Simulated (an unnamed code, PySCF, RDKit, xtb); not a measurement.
# Which structure has the formula C4H10Te?

Given the formula C4H10Te and nothing else, which arrangement of the atoms is the most stable in the gas at 298.15 K, and what are its properties?

The funnel: GFN2-xTB relaxations, single points with a density functional, relaxations at PBE-D3(BJ)/def2-SVP, harmonic vibrations, and a last energy at a higher level. All values are calculated.

3 further runs of the same task are left out: 3 set aside as unsound or not needed.

### 1 Candidates

A program enumerates the bonding patterns with one Lewis structure each (two rings at most, one unusual centre or charged pair), with their diastereomers. O–O, O–halogen and N–halogen bonds and N–N–N chains are not drawn. That gives 28 candidates.

c012 CC/C=[TeH]/C; c077 CC[TeH]1CC1; c082 C=[TeH]C(C)C; c110 CC[Te]CC; c225 C[C@H]1C[Te@@H]1C; c231 C=[TeH](=C)CC; c281 CCCC[TeH]; c324 C=[Te@H](C)=CC; c336 CC/C=[TeH]\C; c363 CC[C@H](C)[TeH]; c382 C/C=[TeH]/CC; c433 C=[TeH]CCC; c441 C/C=[TeH]\CC; c585 CC#[TeH](C)C; c599 CC(C)C[TeH]; c612 C[Te]1(C)CC1; c620 CC(C)(C)[TeH]; c658 C#[Te](C)(C)C; c673 C#[Te@H](C)CC; c761 C=[Te](=C)(C)C; c801 C[Te]C(C)C; c823 C[C@@H]1C[Te@@H]1C; c840 C=[Te](C)CC; c864 C=C[TeH](C)C; c942 CC=[Te](C)C; c960 C[TeH]1CCC1; c974 C[TeH]=C(C)C; c979 CCC[Te]C.

Candidates are built by distance geometry, with a force field where one applies, in up to four conformers (letters a to d).

### 2 Cheap relaxation of all starts

All 54 starts are relaxed the same way. One of them, c974a (enumerated, embedded by distance geometry and UFF), in full:

File start.xyz:

```xyz
15
c974a
C     -0.408441     1.320228    -0.429035
C      1.196232    -0.981800    -1.030957
C      0.585438    -2.060305    -0.181298
C      2.687912    -0.787533    -0.964457
Te     0.094594     0.155195    -2.125448
H     -0.963156     2.250944    -0.779893
H      0.542703     1.644396     0.110585
H     -1.103323     0.811134     0.238294
H      1.430961     1.203107    -2.494669
H      0.808209    -1.846015     0.885973
H      0.980870    -3.061510    -0.490911
H     -0.532319    -2.051095    -0.292818
H      3.094635    -0.914362    -2.056471
H      3.163544    -1.513629    -0.298620
H      2.942168     0.265237    -0.653087
```

Started as:

```sh
$ xtb start.xyz --gfn 2 --opt
```

Standard output, shortened:

```text
* xtb version 6.7.1
[...]
          :  # basis functions                  36          :
[...]
          :  # electrons                        32          :
[...]
          :  Hamiltonian                  GFN2-xTB          :
[...]
          :  net charge                          0          :
          :  unpaired electrons                  0          :
[...]
   *** convergence criteria satisfied after 17 iterations ***
[...]
   *** GEOMETRY OPTIMIZATION CONVERGED AFTER 41 ITERATIONS ***
[...]
   *** convergence criteria satisfied after 3 iterations ***
[...]
         ::                     SUMMARY                     ::
         :::::::::::::::::::::::::::::::::::::::::::::::::::::
         :: total energy             -16.643894330066 Eh    ::
         :: gradient norm              0.000525673607 Eh/a0 ::
         :: HOMO-LUMO gap              2.721935050609 eV    ::
         ::.................................................::
         :: SCC energy               -16.838657037423 Eh    ::
         :: -> isotropic ES            0.008974166043 Eh    ::
         :: -> anisotropic ES          0.005777459034 Eh    ::
         :: -> anisotropic XC          0.003515314666 Eh    ::
         :: -> dispersion             -0.010137384195 Eh    ::
         :: repulsion energy           0.194762707358 Eh    ::
         :: add. restraining           0.000000000000 Eh    ::
         :: total charge              -0.000000000000 e     ::
         :::::::::::::::::::::::::::::::::::::::::::::::::::::
[...]
        16        2.0000           -0.3096364              -8.4256 (HOMO)
        17                         -0.2096071              -5.7037 (LUMO)
[...]
          | TOTAL ENERGY              -16.643894330066 Eh   |
          | GRADIENT NORM               0.000525673607 Eh/α |
          | HOMO-LUMO GAP               2.721935050609 eV   |
           -------------------------------------------------
[...]
```

### 3 The minima found

54 of the 54 relaxations converged; 2 ended on a minimum already found. 52 distinct structures remain, the lowest 22 here:

```csv
label,start,SMILES after,spin,energy (kcal/mol),note
c620a,drawn,CC(C)(C)[TeH],singlet,0.0,
c599c,drawn,CC(C)C[TeH],singlet,0.9,
c599b,drawn,CC(C)C[TeH],singlet,1.4,
c599a,drawn,CC(C)C[TeH],singlet,1.6,
c363b,drawn,CC[C@H](C)[TeH],singlet,2.3,
c281b,drawn,CCCC[TeH],singlet,2.6,
c363a,drawn,CC[C@H](C)[TeH],singlet,2.7,
c281a,drawn,CCCC[TeH],singlet,3.0,
c281c,drawn,CCCC[TeH],singlet,3.1,
c801b,drawn,C[Te]C(C)C,singlet,9.6,
c801a,drawn,C[Te]C(C)C,singlet,9.9,
c979c,drawn,CCC[Te]C,singlet,9.9,
c979b,drawn,CCC[Te]C,singlet,10.3,
c979a,drawn,CCC[Te]C,singlet,10.8,
c110b,drawn,CC[Te]CC,singlet,11.1,
c110c,drawn,CC[Te]CC,singlet,11.4,
c110a,drawn,CC[Te]CC,singlet,11.6,
c225a,drawn,C=CC.C[TeH],singlet,32.4,fell apart
c823a,drawn,C=CC.C[TeH],singlet,32.5,fell apart
c077b,drawn,C=C.CC[TeH],singlet,37.1,fell apart
c077c,drawn,C=C.CC[TeH],singlet,37.1,fell apart
c960a,drawn,C[TeH]1CCC1,singlet,48.6,
```

### 4 Second filter: single points

A choice of the minima (the low ones first, few conformers of a pattern, up to a cap) and the lowest that fell apart get a single point at r2SCAN-D4/def2-SVP on the tight-binding geometry, and one at HF/STO-3G for comparison. The lowest singlets are also tried as triplets at the same geometry (label ending in t). Within 25 kcal/mol but not screened, among others: c599a, c281c, c979a, c110a. The first, c620a:

File input.yaml:

```yaml
crystal:
  periodic: [false, false, false]
  atoms:
    - {symbol: C, position_ang: [-0.430017, -0.084876, -0.811581]}
    - {symbol: C, position_ang: [1.069349, -0.320342, -0.860526]}
    - {symbol: C, position_ang: [1.805979, 0.838810, -0.212483]}
    - {symbol: C, position_ang: [1.420394, -1.622533, -0.163584]}
    - {symbol: Te, position_ang: [1.741670, -0.396862, -2.955314]}
    - {symbol: H, position_ang: [-0.695845, 0.843108, -1.313361]}
    - {symbol: H, position_ang: [-0.764426, -0.018390, 0.224650]}
    - {symbol: H, position_ang: [-0.967390, -0.901981, -1.288891]}
    - {symbol: H, position_ang: [2.883077, 0.685029, -0.247307]}
    - {symbol: H, position_ang: [1.575561, 1.776714, -0.714348]}
    - {symbol: H, position_ang: [1.512158, 0.934076, 0.833186]}
    - {symbol: H, position_ang: [2.492573, -1.806726, -0.196475]}
    - {symbol: H, position_ang: [0.911376, -2.463130, -0.631103]}
    - {symbol: H, position_ang: [1.115353, -1.580748, 0.882655]}
    - {symbol: H, position_ang: [0.775374, -1.690329, -3.287494]}
basis:
  gaussian: {orbitals: def2-SVP}
hamiltonian: {xc: {name: r2SCAN}, dispersion: d4}
scf: {lower_state_search: off}
total_charge: 0
```

Started as:

```sh
$ dft run input.yaml --threads 2 --pin off --max-ram 4350MiB --events-out events.jsonl --progress --plain --runs-dir runs
```

Standard output, shortened:

```text
Warning: RAYON_NUM_THREADS=2 ignored (pool sized by the plan → 2); use --threads N
Functional definition: r2SCAN
  name "r2SCAN"
[...]
1532 factors; their error is unknown
[...]
mean field -11601.23782544 eV, -426.3376264835 hartree, gradient 7.4e-6 eV, S^2 0.000000; 0 other end points of the search recorded, 0 dependent functions left out
reference -11601.23783589 eV, -426.3376268674 hartree; 29, 29 occupied and 103, 103 virtual orbitals, 1532 factors
Total energy: -11601.33341549 eV, -426.3411393529 hartree
Checks for a lower state left out: stability, starts, cluster_reference, orbital_swaps, neighbouring_geometries, increment
```

Run time: 5.1 s. Hardware: 2 threads of Arm Neoverse N1, shared host; peak memory 0.17 GiB.

Relative energies in kcal/mol, each column from its lowest structure that stays in one piece:

```csv
label,SMILES,spin,GFN2-xTB,HF/STO-3G,r2SCAN-D4/def2-SVP
c620a,CC(C)(C)[TeH],singlet,0.0,7.4,0.0
c599c,CC(C)C[TeH],singlet,0.9,4.8,1.1
c599b,CC(C)C[TeH],singlet,1.4,4.4,1.1
c363b,CC[C@H](C)[TeH],singlet,2.3,6.9,2.0
c363a,CC[C@H](C)[TeH],singlet,2.7,6.9,2.2
c281a,CCCC[TeH],singlet,3.0,3.4,2.3
c281b,CCCC[TeH],singlet,2.6,4.2,2.5
c801b,C[Te]C(C)C,singlet,9.6,2.3,2.6
c801a,C[Te]C(C)C,singlet,9.9,2.2,2.6
c979c,CCC[Te]C,singlet,9.9,0.6,3.2
c979b,CCC[Te]C,singlet,10.3,0.0,3.2
c110b,CC[Te]CC,singlet,11.1,2.2,3.5
c110c,CC[Te]CC,singlet,11.4,2.5,3.9
c225a,C=CC.C[TeH],singlet,32.4,55.3,26.8
c620at,CC(C)(C)[TeH],triplet,–,–,78.2
c599ct,CC(C)C[TeH],triplet,–,–,85.2
```

### 5 Third filter: density-functional geometries

6 candidates are relaxed at PBE-D3(BJ)/def2-SVP (chosen among the lowest in one piece). The first, c620a:

Edit input.yaml of step 4 so:

```diff
@@ -19,5 +19,11 @@
 basis:
-  gaussian: {orbitals: def2-SVP}
-hamiltonian: {xc: {name: r2SCAN}, dispersion: d4}
-scf: {lower_state_search: off}
+  gaussian:
+    orbitals: def2-SVP
 total_charge: 0
+hamiltonian:
+  xc: {name: PBE}
+  dispersion: d3bj
+scf:
+  lower_state_search: off
+relax:
+  f_tol: 0.003
```

Started as:

```sh
$ dft run input.yaml --threads 2 --pin off --max-ram 4350MiB --events-out events.jsonl --progress --plain --runs-dir runs
```

Standard output, shortened:

```text
Warning: RAYON_NUM_THREADS=2 ignored (pool sized by the plan → 2); use --threads N
[...]
Functional definition: PBE
  name "PBE"
[...]
1532 factors; their error is unknown
[...]
mean field -11594.61969450 eV, -426.0944146574 hartree, gradient 3.7e-6 eV, S^2 0.000000; 0 other end points of the search recorded, 0 dependent functions left out
[...]
reference -11594.61972879 eV, -426.0944159175 hartree; 29, 29 occupied and 103, 103 virtual orbitals, 1532 factors
[...]
Atom 11 at     2.518126    -1.831576    -0.189632 Å, force    -0.000076    -0.000059    -0.000106 eV/Å
Atom 12 at     0.913367    -2.503014    -0.625707 Å, force    -0.000012    -0.000067    -0.000244 eV/Å
Atom 13 at     1.114665    -1.599993     0.909382 Å, force     0.000074    -0.000130     0.000308 eV/Å
Atom 14 at     0.776618    -1.711843    -3.331622 Å, force    -0.000051    -0.000201     0.000130 eV/Å
Dipole moment:    -0.105441    -0.002870     0.293667 e Å
Checks for a lower state left out: stability, starts, cluster_reference, orbital_swaps, neighbouring_geometries, increment
```

It took 20 s on 2 threads of Arm Neoverse N1, shared host; peak memory 0.17 GiB.

Energy change by step (eV): 0.0000, -0.0956, -0.0995, -0.1034, -0.1035, -0.1035.

After the run. Bond lengths: C1–C2 1.529 Å, C2–C3 1.532 Å, C2–C4 1.529 Å, C2–Te5 2.247 Å, C1–H6 1.107 Å, C1–H7 1.114 Å, C1–H8 1.108 Å, C3–H9 1.109 Å, C3–H10 1.109 Å, C3–H11 1.112 Å, C4–H12 1.107 Å, C4–H13 1.108 Å, C4–H14 1.114 Å, Te5–H15 1.683 Å. Some angles: C1–C2–C3 111.1°, C1–C2–C4 111.4°, C1–C2–Te5 109.0°, C3–C2–C4 111.1°, C3–C2–Te5 105.0°, C4–C2–Te5 109.0°, C2–C1–H6 111.9°, C2–C1–H7 109.3°, C2–C1–H8 111.9°, C2–C3–H9 112.0°.

### 6 After refinement

```csv
label,spin,r2SCAN-D4/def2-SVP (kcal/mol),"PBE-D3(BJ)/def2-SVP, relaxed (kcal/mol)",time
c620a,singlet,0.0,0.0,20 s
c599c,singlet,1.1,0.3,30 s
c599b,singlet,1.1,0.7,33 s
c363b,singlet,2.0,1.2,27 s
c363a,singlet,2.2,1.7,27 s
c281a,singlet,2.3,1.7,26 s
```

c620a: Bond lengths: C1–C2 1.529 Å, C2–C3 1.532 Å, C2–C4 1.529 Å, C2–Te5 2.247 Å, C1–H6 1.107 Å, C1–H7 1.114 Å, C1–H8 1.108 Å, C3–H9 1.109 Å, C3–H10 1.109 Å, C3–H11 1.112 Å, C4–H12 1.107 Å, C4–H13 1.108 Å, C4–H14 1.114 Å, Te5–H15 1.683 Å. Some angles: C1–C2–C3 111.1°, C1–C2–C4 111.4°, C1–C2–Te5 109.0°, C3–C2–C4 111.1°, C3–C2–Te5 105.0°, C4–C2–Te5 109.0°, C2–C1–H6 111.9°, C2–C1–H7 109.3°, C2–C1–H8 111.9°, C2–C3–H9 112.0°.

c599c: Bond lengths: C1–C2 1.532 Å, C2–C3 1.532 Å, C2–C4 1.533 Å, C4–Te5 2.207 Å, C1–H6 1.109 Å, C1–H7 1.110 Å, C1–H8 1.111 Å, C2–H9 1.117 Å, C3–H10 1.110 Å, C3–H11 1.109 Å, C3–H12 1.110 Å, C4–H13 1.109 Å, C4–H14 1.107 Å, Te5–H15 1.682 Å. Some angles: C1–C2–C3 111.7°, C1–C2–C4 112.5°, C3–C2–C4 112.6°, C2–C4–Te5 116.8°, C1–C2–H9 107.5°, C3–C2–H9 107.5°, C4–C2–H9 104.4°, C2–C1–H6 111.1°, C2–C1–H7 111.6°, C2–C1–H8 110.5°.

c599b: Bond lengths: C1–C2 1.531 Å, C2–C3 1.538 Å, C2–C4 1.533 Å, C4–Te5 2.198 Å, C1–H6 1.111 Å, C1–H7 1.109 Å, C1–H8 1.109 Å, C2–H9 1.113 Å, C3–H10 1.111 Å, C3–H11 1.109 Å, C3–H12 1.109 Å, C4–H13 1.109 Å, C4–H14 1.109 Å, Te5–H15 1.682 Å. Some angles: C1–C2–C3 111.1°, C1–C2–C4 112.6°, C3–C2–C4 109.2°, C2–C4–Te5 116.6°, C1–C2–H9 108.1°, C3–C2–H9 108.1°, C4–C2–H9 107.7°, C2–C1–H6 110.9°, C2–C1–H7 111.3°, C2–C1–H8 111.1°.

c363b: Bond lengths: C1–C2 1.528 Å, C2–C3 1.535 Å, C3–C4 1.526 Å, C3–Te5 2.225 Å, C1–H6 1.110 Å, C1–H7 1.108 Å, C1–H8 1.109 Å, C2–H9 1.116 Å, C2–H10 1.110 Å, C3–H11 1.111 Å, C4–H12 1.107 Å, C4–H13 1.109 Å, C4–H14 1.113 Å, Te5–H15 1.683 Å. Some angles: C1–C2–C3 116.1°, C2–C3–C4 114.6°, C2–C3–Te5 112.7°, C4–C3–Te5 110.9°, C1–C2–H9 109.2°, C1–C2–H10 109.5°, C3–C2–H9 106.7°, C3–C2–H10 108.9°, C2–C1–H6 110.9°, C2–C1–H7 110.8°.

### 7 Harmonic analysis of the finalists

The lowest few in one piece go on as finalists (c363a, c281a drop out). Harmonic vibrations at PBE-D3(BJ)/def2-SVP test each finalist and give the zero-point energy and the thermal terms. The first, c620a:

File input.yaml:

```yaml
crystal:
  periodic: [false, false, false]
  atoms:
    - {symbol: C, position_ang: [-0.447580, -0.079798, -0.816958]}
    - {symbol: C, position_ang: [1.062423, -0.320991, -0.842066]}
    - {symbol: C, position_ang: [1.819787, 0.853931, -0.215495]}
    - {symbol: C, position_ang: [1.427925, -1.639617, -0.159016]}
    - {symbol: Te, position_ang: [1.755315, -0.388672, -2.977983]}
    - {symbol: H, position_ang: [-0.722993, 0.863876, -1.326811]}
    - {symbol: H, position_ang: [-0.792317, -0.013780, 0.240382]}
    - {symbol: H, position_ang: [-1.005985, -0.906843, -1.298844]}
    - {symbol: H, position_ang: [2.918089, 0.703761, -0.246057]}
    - {symbol: H, position_ang: [1.581613, 1.815122, -0.714618]}
    - {symbol: H, position_ang: [1.526130, 0.951257, 0.853069]}
    - {symbol: H, position_ang: [2.518126, -1.831576, -0.189632]}
    - {symbol: H, position_ang: [0.913367, -2.503014, -0.625707]}
    - {symbol: H, position_ang: [1.114665, -1.599993, 0.909382]}
    - {symbol: H, position_ang: [0.776618, -1.711843, -3.331622]}
basis:
  gaussian:
    orbitals: def2-SVP
hamiltonian:
  xc: pbe
  dispersion: d3bj
scf:
  lower_state_search: "off"
phonons: {}
```

Started as:

```sh
$ dft run input.yaml --threads 2 --pin off --max-ram 4350MiB --events-out events.jsonl --progress --plain --runs-dir runs
```

Standard output, shortened:

```text
Warning: RAYON_NUM_THREADS=2 ignored (pool sized by the plan → 2); use --threads N
[... 2 set-up lines as earlier in the session ...]
[...]
1532 factors; their error is unknown
[...]
mean field -11594.72982568 eV, -426.0984619034 hartree, gradient 3.2e-6 eV, S^2 0.000000; 0 other end points of the search recorded, 0 dependent functions left out
[...]
reference -11594.72986046 eV, -426.0984631817 hartree; 29, 29 occupied and 103, 103 virtual orbitals, 1532 factors
[...]
Atom 12 at     0.913367    -2.503014    -0.625707 Å, force    -0.000028    -0.000063    -0.000255 eV/Å
Atom 13 at     1.114665    -1.599993     0.909382 Å, force     0.000079    -0.000125     0.000291 eV/Å
Atom 14 at     0.776618    -1.711843    -3.331622 Å, force    -0.000050    -0.000200     0.000118 eV/Å
Dipole moment:    -0.105441    -0.002869     0.293667 e Å
[...]
Checks for a lower state left out: stability, starts, cluster_reference, orbital_swaps, neighbouring_geometries, increment
```

Wall time 4.6 min (2 threads of Arm Neoverse N1, shared host); peak memory 0.17 GiB.

### 8 Zero-point energy and free-energy terms

At 298.15 K and 1 atm, ideal gas, rigid rotor and harmonic oscillator:

```csv
label,SMILES,spin,point group,lowest mode (cm⁻¹),zero-point (kcal/mol),G − E (kcal/mol)
c620a,CC(C)(C)[TeH],singlet,Cs,140,77.6,57.3
c599c,CC(C)C[TeH],singlet,C1,103,78.1,57.1
c599b,CC(C)C[TeH],singlet,C1,92,78.1,57.0
c363b,CC[C@H](C)[TeH],singlet,C1,99,78.2,57.1
```

Chiral structures get −RT ln 2 for their mirror image.

### 9 Last filter: a higher level

Single points at CCSD(T)/def2-SVP + MP2/def2-TZVPP - MP2/def2-SVP on the refined geometries decide the order.

c620a, CCSD(T)/def2-SVP:

File input.yaml:

```yaml
crystal:
  periodic: [false, false, false]
  atoms:
    - symbol: C
      position_ang: [-0.447580, -0.079798, -0.816958]
    - symbol: C
      position_ang: [1.062423, -0.320991, -0.842066]
    - symbol: C
      position_ang: [1.819787, 0.853931, -0.215495]
    - symbol: C
      position_ang: [1.427925, -1.639617, -0.159016]
    - symbol: Te
      position_ang: [1.755315, -0.388672, -2.977983]
    - symbol: H
      position_ang: [-0.722993, 0.863876, -1.326811]
    - symbol: H
      position_ang: [-0.792317, -0.013780, 0.240382]
    - symbol: H
      position_ang: [-1.005985, -0.906843, -1.298844]
    - symbol: H
      position_ang: [2.918089, 0.703761, -0.246057]
    - symbol: H
      position_ang: [1.581613, 1.815122, -0.714618]
    - symbol: H
      position_ang: [1.526130, 0.951257, 0.853069]
    - symbol: H
      position_ang: [2.518126, -1.831576, -0.189632]
    - symbol: H
      position_ang: [0.913367, -2.503014, -0.625707]
    - symbol: H
      position_ang: [1.114665, -1.599993, 0.909382]
    - symbol: H
      position_ang: [0.776618, -1.711843, -3.331622]
basis:
  gaussian: {orbitals: def2-SVP}
magnetization: {spin_polarized: false, initial_magnetization: 0}
correlation: {method: ccsd_t, frozen_orbitals: {C: 1, H: 0, Te: 4}}
```

Started as:

```sh
$ dft run input.yaml --threads 2 --pin off --max-ram 4350MiB --events-out events.jsonl --progress --plain --runs-dir runs
```

Standard output, shortened:

```text
Warning: RAYON_NUM_THREADS=2 ignored (pool sized by the plan → 2); use --threads N
Functional definition: HF
  name "HF"
[...]
1444 factors; integrals over basis functions are off by at most 1.3e-3 eV
[...]
mean field -11541.95631873 eV, -424.1590712944 hartree, gradient 1.2e-6 eV, S^2 0.000000; 0 other end points of the search recorded, 0 dependent functions left out
8 core orbitals not correlated: weight in the atoms' cores, before any rotation towards them, 1.000 or more for the frozen orbitals, at most 0.000 for the correlated occupied ones
reference -11541.95631873 eV, -424.1590712944 hartree; 21, 21 occupied and 103, 103 virtual orbitals, 1444 factors
second order -19.46043090 eV of doubles, -0.00000000 eV of singles
cycle   1  -20.58073345 eV  change    -1.1e0 eV  update   9.9e-2
[...]
cycle   8  -21.26425535 eV  change    9.1e-7 eV  update   3.8e-5
perturbative correction -0.68339887 eV, -0.0251144452 hartree
Total energy: -11563.90397295 eV, -424.9656327104 hartree
```

Run time: 76 s. Hardware: 2 threads of Arm Neoverse N1, shared host; peak memory 1.1 GiB.

### 10 c620a at MP2/def2-TZVPP

File input.yaml:

```yaml
crystal:
  periodic: [false, false, false]
  atoms:
    - {symbol: C, position_ang: [-0.447580, -0.079798, -0.816958]}
    - {symbol: C, position_ang: [1.062423, -0.320991, -0.842066]}
    - {symbol: C, position_ang: [1.819787, 0.853931, -0.215495]}
    - {symbol: C, position_ang: [1.427925, -1.639617, -0.159016]}
    - {symbol: Te, position_ang: [1.755315, -0.388672, -2.977983]}
    - {symbol: H, position_ang: [-0.722993, 0.863876, -1.326811]}
    - {symbol: H, position_ang: [-0.792317, -0.013780, 0.240382]}
    - {symbol: H, position_ang: [-1.005985, -0.906843, -1.298844]}
    - {symbol: H, position_ang: [2.918089, 0.703761, -0.246057]}
    - {symbol: H, position_ang: [1.581613, 1.815122, -0.714618]}
    - {symbol: H, position_ang: [1.526130, 0.951257, 0.853069]}
    - {symbol: H, position_ang: [2.518126, -1.831576, -0.189632]}
    - {symbol: H, position_ang: [0.913367, -2.503014, -0.625707]}
    - {symbol: H, position_ang: [1.114665, -1.599993, 0.909382]}
    - {symbol: H, position_ang: [0.776618, -1.711843, -3.331622]}
basis:
  gaussian: {orbitals: def2-TZVPP}
correlation: {method: mp2, frozen_orbitals: {C: 1, H: 0, Te: 4}}
```

Started as:

```sh
$ dft run input.yaml --threads 2 --pin off --max-ram 4350MiB --events-out events.jsonl --progress --plain --runs-dir runs
```

Standard output, shortened:

```text
Warning: RAYON_NUM_THREADS=2 ignored (pool sized by the plan → 2); use --threads N
[... 2 set-up lines as earlier in the session ...]
[...]
1995 factors; integrals over basis functions are off by at most 1.1e-3 eV
[...]
mean field -11546.86524051 eV, -424.3394708425 hartree, gradient 1.7e-6 eV, S^2 0.000000; 0 other end points of the search recorded, 0 dependent functions left out
8 core orbitals not correlated: weight in the atoms' cores, before any rotation towards them, 1.000 or more for the frozen orbitals, at most 0.000 for the correlated occupied ones
reference -11546.86524051 eV, -424.3394708425 hartree; 21, 21 occupied and 285, 285 virtual orbitals, 1995 factors
second order -32.36675889 eV of doubles, -0.00000000 eV of singles
Total energy: -11579.23199941 eV, -425.5289272928 hartree
```

Run time: 24 s. Hardware: 2 threads of Arm Neoverse N1, shared host; peak memory 1.1 GiB.

(Continued in part 2 of 2.)
